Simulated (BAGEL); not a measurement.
# CH4BFSe (SMILES C[Se]BF): HF/cc-pVDZ (density fitting with qzvpp-jkfit)

Aim: the vertical ionisation energy of CH4BFSe at HF/cc-pVDZ (density fitting with qzvpp-jkfit), from 2 runs. 

The calculation is run with BAGEL 1.2.2.

4 further runs of the same task are left out: 2 that didn't finish, 2 set aside as unsound or not needed. Runs told in other sessions of the task aren't counted.

### 1 The molecule

CH4BFSe has 8 atoms, charge 0, and is taken as a singlet. As SMILES, `C[Se]BF`. Geometry: relaxed at PBE0-D4/def2-TZVP. This is one conformer, not always the lowest.

Bond lengths: C1–Se2 1.951 Å, Se2–B3 1.922 Å, B3–F4 1.322 Å, C1–H5 1.088 Å, C1–H6 1.088 Å, C1–H7 1.088 Å, B3–H8 1.198 Å. Angles: C1–Se2–B3 98.6°, Se2–B3–F4 119.1°, Se2–C1–H5 109.1°, Se2–C1–H6 108.7°, Se2–C1–H7 108.8°, Se2–B3–H8 121.2°, F4–B3–H8 119.7°, H5–C1–H6 110.1°, H5–C1–H7 110.1°, H6–C1–H7 110.1°.

### 2 A single-point energy at HF/cc-pVDZ (density fitting with qzvpp-jkfit)

job.json

```json
{ "bagel" : [

{
  "title" : "molecule",
  "basis" : "cc-pvdz.json",
  "df_basis" : "qzvpp-jkfit",
  "angstrom" : true,
  "geometry" : [
    { "atom" : "C", "xyz" : [      -0.616800,       1.012200,      -0.552300 ] },
    { "atom" : "Se", "xyz" : [       0.736900,       0.681100,       0.812600 ] },
    { "atom" : "B", "xyz" : [       0.806100,      -1.235400,       0.688400 ] },
    { "atom" : "F", "xyz" : [       1.634200,      -1.902200,       1.474400 ] },
    { "atom" : "H", "xyz" : [      -0.942100,       0.061000,      -0.968400 ] },
    { "atom" : "H", "xyz" : [      -1.457800,       1.525900,      -0.092200 ] },
    { "atom" : "H", "xyz" : [      -0.182300,       1.632700,      -1.332700 ] },
    { "atom" : "H", "xyz" : [       0.114100,      -1.832300,      -0.085600 ] }
  ]
},

{ "title" : "hf" },

{ "title" : "print", "file" : "orbitals.molden", "orbitals" : true }

]}
```

The basis set cc-pVDZ is read from a file made from the Basis Set Exchange's data (not shown).

Run with:

```sh
$ BAGEL_NUM_THREADS=1 BAGEL job.json > job.out
```

What it wrote:

```text
* using 1 threads per process

  ===============================================================
  ===============================================================

  *** Geometry ***

  { "atom" : "C", "xyz" : [     -1.165583,      1.912781,     -1.043696 ] },
  { "atom" : "Se", "xyz" : [      1.392539,      1.287092,      1.535591 ] },
  { "atom" : "B", "xyz" : [      1.523308,     -2.334568,      1.300887 ] },
  { "atom" : "F", "xyz" : [      3.088190,     -3.594637,      2.786212 ] },
  { "atom" : "H", "xyz" : [     -1.780311,      0.115273,     -1.830011 ] },
  { "atom" : "H", "xyz" : [     -2.754843,      2.883533,     -0.174233 ] },
  { "atom" : "H", "xyz" : [     -0.344497,      3.085356,     -2.518438 ] },
  { "atom" : "H", "xyz" : [      0.215618,     -3.462545,     -0.161761 ] },

  Number of auxiliary basis functions:      565

  Since a DF basis is specified, we compute 2- and 3-index integrals:
    o Being stored without compression. Storage requirement is 0.036 GB

  Number of basis functions:       89
  Number of electrons      :       58

    * METHOD: MOLECULE                             0.30

  *** RHF ***

  === Nuclear Repulsion ===
   239.0582970931

      * DIIS with orbital gradients will be used.

  === RHF iteration (cc-pvdz.json) ===
      0      -2564.04024496          0.01313961           0.10
      1      -2564.16055284          0.00749796           0.09
      2      -2564.20704573          0.00138361           0.09
      3      -2564.20902576          0.00040834           0.09
      4      -2564.20916272          0.00008837           0.09
      5      -2564.20917526          0.00003010           0.09
      6      -2564.20917708          0.00001425           0.09
      7      -2564.20917747          0.00000386           0.09
      8      -2564.20917751          0.00000103           0.09
      9      -2564.20917751          0.00000027           0.09
     10      -2564.20917751          0.00000010           0.09
     11      -2564.20917751          0.00000004           0.09
     12      -2564.20917751          0.00000001           0.09
    * SCF iteration converged.

    * Permanent dipole moment:
           (    0.646420,    -0.218614,     0.645066) a.u.

    * METHOD: HF                                   1.41

    * METHOD: PRINT                                0.01

  ===============================================================
```

Run time: 1.9 s. Hardware: 1 thread of Arm Neoverse V2, shared host; peak memory 0.15 GiB.

### 3 The doublet cation, same level

hf.json

```json
{ "bagel" : [

{
  "title" : "molecule",
  "basis" : "cc-pvdz.json",
  "df_basis" : "qzvpp-jkfit",
  "angstrom" : true,
  "geometry" : [
    { "atom" : "C", "xyz" : [      -0.616800,       1.012200,      -0.552300 ] },
    { "atom" : "Se", "xyz" : [       0.736900,       0.681100,       0.812600 ] },
    { "atom" : "B", "xyz" : [       0.806100,      -1.235400,       0.688400 ] },
    { "atom" : "F", "xyz" : [       1.634200,      -1.902200,       1.474400 ] },
    { "atom" : "H", "xyz" : [      -0.942100,       0.061000,      -0.968400 ] },
    { "atom" : "H", "xyz" : [      -1.457800,       1.525900,      -0.092200 ] },
    { "atom" : "H", "xyz" : [      -0.182300,       1.632700,      -1.332700 ] },
    { "atom" : "H", "xyz" : [       0.114100,      -1.832300,      -0.085600 ] }
  ]
},

{ "title" : "uhf", "charge" : 1, "nopen" : 1 },

{ "title" : "print", "file" : "orbitals.molden", "orbitals" : true }

]}
```

The basis set cc-pVDZ is read from a file made from the Basis Set Exchange's data (not shown).

Run with:

```sh
$ BAGEL_NUM_THREADS=1 BAGEL hf.json > hf.out
```

What it wrote:

```text
* using 1 threads per process

  ===============================================================
  ===============================================================

  *** Geometry ***

  { "atom" : "C", "xyz" : [     -1.165583,      1.912781,     -1.043696 ] },
  { "atom" : "Se", "xyz" : [      1.392539,      1.287092,      1.535591 ] },
  { "atom" : "B", "xyz" : [      1.523308,     -2.334568,      1.300887 ] },
  { "atom" : "F", "xyz" : [      3.088190,     -3.594637,      2.786212 ] },
  { "atom" : "H", "xyz" : [     -1.780311,      0.115273,     -1.830011 ] },
  { "atom" : "H", "xyz" : [     -2.754843,      2.883533,     -0.174233 ] },
  { "atom" : "H", "xyz" : [     -0.344497,      3.085356,     -2.518438 ] },
  { "atom" : "H", "xyz" : [      0.215618,     -3.462545,     -0.161761 ] },

  Number of auxiliary basis functions:      565

  Since a DF basis is specified, we compute 2- and 3-index integrals:
    o Being stored without compression. Storage requirement is 0.036 GB

  Number of basis functions:       89
  Number of electrons      :       58

    * METHOD: MOLECULE                             0.30

  *** Open-shell HF ***

  === Nuclear Repulsion ===
   239.0582970931

      * DIIS with orbital gradients will be used.

  === UHF iteration (cc-pvdz.json) ===
      0      -2563.65841155          0.03054598           0.19
      1      -2563.82666569          0.01812733           0.18
      2      -2563.87097389          0.01054107           0.18
      3      -2563.89562855          0.00135681           0.18
      4      -2563.89646494          0.00050902           0.18
      5      -2563.89660043          0.00015071           0.18
      6      -2563.89662761          0.00006246           0.18
      7      -2563.89663381          0.00002046           0.18
      8      -2563.89663601          0.00000455           0.17
      9      -2563.89663669          0.00000266           0.18
     10      -2563.89663701          0.00000124           0.18
     11      -2563.89663730          0.00000068           0.18
     12      -2563.89663743          0.00000042           0.18
     13      -2563.89663751          0.00000019           0.19
     14      -2563.89663752          0.00000008           0.18
     15      -2563.89663752          0.00000004           0.18
     16      -2563.89663752          0.00000002           0.18
     17      -2563.89663752          0.00000001           0.18
     18      -2563.89663752          0.00000001           0.18
    * SCF iteration converged.

    * S^2 (UHF) is 0.7603

    * Permanent dipole moment:
           (    0.938274,    -0.588133,     0.909216) a.u.

    * METHOD: UHF                                  3.67

    * METHOD: PRINT                                0.01

  ===============================================================
```

Run time: 4.2 s. Hardware: 1 thread of Arm Neoverse V2, shared host; peak memory 0.15 GiB.

### 4 Summary of results

At HF/cc-pVDZ (density fitting with qzvpp-jkfit):

| quantity | value |
| --- | --- |
| singlet CH4BFSe: total energy | -2564.20918 Eh |
| singlet CH4BFSe: dipole moment | 2.39 D |
| singlet CH4BFSe: HOMO energy | -9.63 eV |
| singlet CH4BFSe: LUMO energy | 3.17 eV |
| singlet CH4BFSe: HOMO–LUMO gap | 12.80 eV |
| doublet cation: total energy | -2563.89664 Eh |
| doublet cation: ⟨S²⟩ | 0.760 |
| vertical ionisation energy (to the doublet cation) | 8.505 eV |

In words: Removing an electron at fixed nuclei costs 8.50 eV (196 kcal/mol). The negative HOMO energy of the first species, 9.63 eV, lies 1.12 eV above that difference.
